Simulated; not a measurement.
Working through energies of removing a hydrogen of C3H7BS, SMILES BC(S)C=C

Program: an electronic-structure code through its Python package.

Notebook, run cell by cell (the value of a cell's last expression is shown):

**Cell 1**
```python
import dft as az


def single_point(molecule, charge=0, unpaired=0):
    calc = (
        molecule.calculation()
        .basis(gaussian="def2-TZVP")
        .functional("B3LYP", dispersion="d4")
    )
    if charge:
        calc = calc.charge(charge)
    if unpaired:
        calc = calc.spin("collinear", total=unpaired)
    return calc.run(threads=1).report["free_energy_ev"]
```

**Cell 2**
```python
def without(molecule, index):
    rest = az.Crystal.molecule()
    for i, site in enumerate(molecule.cartesian_sites):
        if i != index:
            rest = rest.atom(site.symbol, site.position_ang)
    return rest
```

**Cell 3**
```python
system = (
    az.Crystal.molecule()
    .atom("B", [-0.6387, 1.2401, 0.5703])
    .atom("C", [0.1127, -0.096, 0.5733])
    .atom("S", [1.5303, 0.0769, 1.6528])
    .atom("C", [0.6421, -0.4511, -0.8175])
    .atom("C", [-0.2703, -1.0091, -1.7204])
    .atom("H", [-1.1375, 1.7302, 1.5615])
    .atom("H", [-0.8251, 1.8836, -0.4451])
    .atom("H", [-0.4987, -0.8772, 0.975])
    .atom("H", [0.7835, 0.1725, 2.8768])
    .atom("H", [1.601, -0.2856, -1.0867])
    .atom("H", [0.069, -1.2569, -2.6761])
    .atom("H", [-1.2913, -1.1826, -1.4298])
)

whole = single_point(system, 0)
hydrogen = single_point(az.Crystal.molecule().atom("H", (0, 0, 0)), 0, 1)
print(f"E(molecule) = {whole:.5f} eV, E(H) = {hydrogen:.5f} eV")
for index in [6, 7, 8]:
    radical = single_point(without(system, index), 0, 1)
    print(f"H{index}: homolysis {96.485332 * (radical + hydrogen - whole):.1f} kJ/mol")
```
Output:
```text
E(molecule) = -14737.70855 eV, E(H) = -13.66431 eV
H6: homolysis 450.9 kJ/mol
H7: homolysis 378.0 kJ/mol
H8: homolysis 362.9 kJ/mol
```

What to keep in mind:
- Total energies depend on the basis set; only differences at equal settings carry meaning.
- The geometry is a force-field or estimated start, not a minimum of this method, and the basis set is short of its limit. All parts are taken at fixed geometry, without zero-point energy.
- b3lyp holds the VWN-RPA fit, as in Gaussian; the form of ORCA and Turbomole is b3lyp5.
- It ran for 88 s on 1 thread of Arm Neoverse V1, with other jobs on the host, peak memory 0.83 GiB.

(Lines on the test bed's own set-up are left out of the output.)
